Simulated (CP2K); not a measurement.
# C2H8N2Si (SMILES C=C(N)N[SiH3]): AM1

Aim: the vertical singlet–triplet gap of C2H8N2Si at AM1, from 2 runs. The job is set up through an ASE script.

The calculation is run with CP2K 2026.2.

1 further run of the same task is left out (set aside as unsound or not needed).

## (1) The structure to begin with

C2H8N2Si has 13 atoms, charge 0, and is taken as a singlet. As SMILES, `C=C(N)N[SiH3]`. Geometry: a rough force-field guess. This is one conformer, not always the lowest.

Bond lengths: C1–C2 1.332 Å, C2–N3 1.400 Å, C2–N4 1.395 Å, N4–Si5 1.621 Å, C1–H6 1.160 Å, C1–H7 1.066 Å, N3–H8 1.002 Å, N3–H9 1.016 Å, N4–H10 1.052 Å, Si5–H11 1.479 Å, Si5–H12 1.458 Å, Si5–H13 1.472 Å. Some angles: C1–C2–N3 122.1°, C1–C2–N4 118.8°, N3–C2–N4 119.1°, C2–N4–Si5 140.9°, C2–C1–H6 118.2°, C2–C1–H7 127.7°, C2–N3–H8 108.8°, C2–N3–H9 107.7°, C2–N4–H10 103.8°, Si5–N4–H10 111.6°.

## (2) Energy and gradient at AM1

Input file calc.py:

```python
import numpy as np
from ase import Atoms
from ase.calculators.cp2k import CP2K

atoms = Atoms(['C', 'C', 'N', 'N', 'Si', 'H', 'H', 'H', 'H', 'H', 'H', 'H', 'H'],
              positions=[(0.000200, 1.574500, 0.312900),
                         (-0.657100, 0.448600, 0.040300),
                         (-2.050400, 0.413900, -0.095300),
                         (0.068100, -0.732600, -0.113400),
                         (1.593900, -1.262100, -0.250300),
                         (-0.610200, 2.557100, 0.401500),
                         (1.052800, 1.704600, 0.419000),
                         (-2.432500, 1.259100, 0.284500),
                         (-2.388200, -0.406600, 0.399500),
                         (-0.611000, -1.384000, -0.582800),
                         (1.587600, -2.722400, -0.015300),
                         (2.105100, -0.927300, -1.574300),
                         (2.362200, -0.557400, 0.788400)])
atoms.set_cell([16.8, 17.3, 14.4])
atoms.center()
inp = """
&FORCE_EVAL
    METHOD QS
    &DFT
        CHARGE 0
        MULTIPLICITY 1
        &QS
            METHOD AM1
            EPS_DEFAULT 1.0E-10
            &SE
                &COULOMB
                    CUTOFF [angstrom] 50
                    RC_RANGE [angstrom] 0
                &END COULOMB
                &EXCHANGE
                    CUTOFF [angstrom] 50
                    RC_RANGE [angstrom] 0
                &END EXCHANGE
            &END SE
        &END QS
        &POISSON
            PERIODIC NONE
            POISSON_SOLVER ANALYTIC
        &END POISSON
        &SCF
            SCF_GUESS ATOMIC
            EPS_SCF 1.0E-07
            MAX_SCF 150
            &DIAGONALIZATION
                ALGORITHM STANDARD
            &END DIAGONALIZATION
            &MIXING
                METHOD DIRECT_P_MIXING
                ALPHA 0.4
            &END MIXING
        &END SCF
        &PRINT
            &MOMENTS
                PERIODIC F
                REFERENCE COM
                MAX_MOMENT 1
            &END MOMENTS
            &MO ON
                ENERGIES T
                OCCUPATION_NUMBERS T
                NDIGITS 6
                &EACH
                    QS_SCF 0
                &END EACH
                ADD_LAST NUMERIC
            &END MO
            &HIRSHFELD OFF
            &END HIRSHFELD
        &END PRINT
    &END DFT
    &SUBSYS
    &END SUBSYS
&END FORCE_EVAL
"""
calc = CP2K(command="cp2k.psmp -s", label="molecule", inp=inp, basis_set=None, basis_set_file=None, potential_file=None, pseudo_potential=None, xc=None, cutoff=None, max_scf=None, charge=None, uks=False,
            force_eval_method=None, print_level="LOW", poisson_solver=None, stress_tensor=False)
atoms.calc = calc
e = atoms.get_potential_energy()
f = atoms.get_forces()
print(f"energy = {e:.6f} eV")
print("forces (eV/angstrom):")
for s, v in zip(atoms.get_chemical_symbols(), f):
    print(f"{s:2s} {v[0]:10.5f} {v[1]:10.5f} {v[2]:10.5f}")
```

Command:

```
OMP_NUM_THREADS=1 python calc.py
```

Log:

```text
energy = -863.061726 eV
forces (eV/angstrom):
C    -1.07155    3.99970    0.42532
C     1.95248   -0.52397    0.28123
N    -1.62854   -0.67818    0.30609
N    -5.64138   -1.81763   -1.65306
Si    2.91175   -0.21413    0.45307
H     1.10516   -1.37863    0.02779
H     0.93151   -0.01187    0.01418
H    -0.31899   -0.10584   -0.05601
H    -0.46528    0.49299   -0.29247
H     1.23549    0.41906    0.86866
H     0.18202    0.21960   -0.12956
H     0.39520   -0.18628   -0.12668
H     0.41213   -0.21482   -0.11854
```

molecule.out, cut to the lines that bear on the results:

```text
CP2K| version string:                                       CP2K version 2026.2
[...]
 GLOBAL| Method name                                                        CP2K
[...]
 GLOBAL| Run type                                                   ENERGY_FORCE
[...]
 *** WARNING in qs_kind_types.F:2264 :: Information provided in the input ***
 *** file regarding BASIS for KIND <C> will be ignored!                   ***
 *** WARNING in qs_kind_types.F:2264 :: Information provided in the input ***
 *** file regarding BASIS for KIND <N> will be ignored!                   ***
 *** WARNING in qs_kind_types.F:2264 :: Information provided in the input ***
 *** file regarding BASIS for KIND <Si> will be ignored!                  ***
 *** WARNING in qs_kind_types.F:2264 :: Information provided in the input ***
 *** file regarding BASIS for KIND <H> will be ignored!                   ***
[...]
  *** SCF run converged in    21 steps ***
[...]
 SE_DIPOLE| Moment [Debye]          0.84373556       1.04908171      -0.85048869
 SE_DIPOLE| Derivative [a.u.]       0.00000000       0.00000000       0.00000000
 ENERGY| Total FORCE_EVAL ( QS ) energy [hartree]            -31.716936201832340
[...]
```

It took 0.95 s on 1 thread of Arm Neoverse V1, shared host.

## (3) The triplet

Input file cp2k_ase.py:

```python
import numpy as np
from ase import Atoms
from ase.calculators.cp2k import CP2K

atoms = Atoms(['C', 'C', 'N', 'N', 'Si', 'H', 'H', 'H', 'H', 'H', 'H', 'H', 'H'],
              positions=[(0.000200, 1.574500, 0.312900),
                         (-0.657100, 0.448600, 0.040300),
                         (-2.050400, 0.413900, -0.095300),
                         (0.068100, -0.732600, -0.113400),
                         (1.593900, -1.262100, -0.250300),
                         (-0.610200, 2.557100, 0.401500),
                         (1.052800, 1.704600, 0.419000),
                         (-2.432500, 1.259100, 0.284500),
                         (-2.388200, -0.406600, 0.399500),
                         (-0.611000, -1.384000, -0.582800),
                         (1.587600, -2.722400, -0.015300),
                         (2.105100, -0.927300, -1.574300),
                         (2.362200, -0.557400, 0.788400)])
atoms.set_cell([16.8, 17.3, 14.4])
atoms.center()
inp = """
&FORCE_EVAL
    METHOD Quickstep
    &DFT
        MULTIPLICITY 3
        LSD T
        &QS
            METHOD AM1
            EPS_DEFAULT 1.0E-10
            &SE
                &COULOMB
                    CUTOFF [angstrom] 50
                    RC_RANGE [angstrom] 0
                &END COULOMB
                &EXCHANGE
                    CUTOFF [angstrom] 50
                    RC_RANGE [angstrom] 0
                &END EXCHANGE
            &END SE
        &END QS
        &POISSON
            PERIODIC NONE
            POISSON_SOLVER ANALYTIC
        &END POISSON
        &SCF
            SCF_GUESS ATOMIC
            EPS_SCF 1.0E-07
            MAX_SCF 30
            &OT
                MINIMIZER CG
                PRECONDITIONER FULL_ALL
            &END OT
            &OUTER_SCF
                EPS_SCF 1.0E-07
                MAX_SCF 8
            &END OUTER_SCF
        &END SCF
        &PRINT
            &MOMENTS
                PERIODIC F
                REFERENCE COM
                MAX_MOMENT 1
            &END MOMENTS
            &MO_CUBES
                NLUMO 5
                NHOMO -1
                WRITE_CUBE F
            &END MO_CUBES
            &HIRSHFELD OFF
            &END HIRSHFELD
        &END PRINT
    &END DFT
    &SUBSYS
    &END SUBSYS
&END FORCE_EVAL
"""
cp2k = CP2K(command="cp2k.psmp -s", label="run", inp=inp, basis_set=None, basis_set_file=None, potential_file=None, pseudo_potential=None, xc=None, cutoff=None, max_scf=None, charge=None, uks=False,
            force_eval_method=None, print_level="LOW", poisson_solver=None, stress_tensor=False)
atoms.calc = cp2k
e = atoms.get_potential_energy()
f = atoms.get_forces()
print(f"energy = {e:.6f} eV")
print("forces (eV/angstrom):")
for s, v in zip(atoms.get_chemical_symbols(), f):
    print(f"{s:2s} {v[0]:10.5f} {v[1]:10.5f} {v[2]:10.5f}")
```

Command:

```
OMP_NUM_THREADS=1 python cp2k_ase.py
```

Log:

```text
energy = -861.110195 eV
forces (eV/angstrom):
C     2.31189    9.63698    1.86562
C    -2.00972   -7.10067   -1.44490
N    -0.87772   -0.49432    0.48028
N    -5.82039   -1.04214   -1.56647
Si    2.93231   -0.21952    0.43062
H     1.05124   -1.30028   -0.15812
H     1.00423   -0.06821    0.17875
H    -0.30216   -0.10312   -0.00841
H    -0.49417    0.43120   -0.27593
H     1.19627    0.44137    0.88299
H     0.18696    0.21746   -0.12909
H     0.40802   -0.18942   -0.13135
H     0.41324   -0.20932   -0.12400
```

run.out, cut to the lines that bear on the results:

```text
CP2K| version string:                                       CP2K version 2026.2
[...]
 GLOBAL| Method name                                                        CP2K
[...]
 GLOBAL| Run type                                                   ENERGY_FORCE
[...]
 *** WARNING in qs_kind_types.F:2264 :: Information provided in the input ***
 *** file regarding BASIS for KIND <C> will be ignored!                   ***
 *** WARNING in qs_kind_types.F:2264 :: Information provided in the input ***
 *** file regarding BASIS for KIND <N> will be ignored!                   ***
 *** WARNING in qs_kind_types.F:2264 :: Information provided in the input ***
 *** file regarding BASIS for KIND <Si> will be ignored!                  ***
 *** WARNING in qs_kind_types.F:2264 :: Information provided in the input ***
 *** file regarding BASIS for KIND <H> will be ignored!                   ***
[...]
  *** SCF run converged in    14 steps ***
[...]
 SE_DIPOLE| Moment [Debye]          0.35481500       0.53523805      -0.95181729
 SE_DIPOLE| Derivative [a.u.]       0.00000000       0.00000000       0.00000000
 *** WARNING in qs_scf_post_se.F:140 :: Printing of MO cube files not ***
 *** implemented for Semi-Empirical method.                           ***
 ENERGY| Total FORCE_EVAL ( QS ) energy [hartree]            -31.645218745432658
[...]
```

Wall time 1.9 s (1 thread of Arm Neoverse V1, shared host).

## (4) What came out

At AM1:

| quantity | value |
| --- | --- |
| singlet: total energy | -31.71694 Eh |
| singlet: dipole moment | 1.59 D |
| singlet: HOMO energy | -8.51 eV |
| singlet: heat of formation | 22.0 kcal/mol |
| triplet: total energy | -31.64522 Eh |
| triplet: dipole moment | 1.15 D |
| triplet: heat of formation | 67.0 kcal/mol |
| vertical energy of the triplet above the singlet | 1.952 eV |

**Reading.** At this shape the triplet lies 1.95 eV (45 kcal/mol) above the singlet.
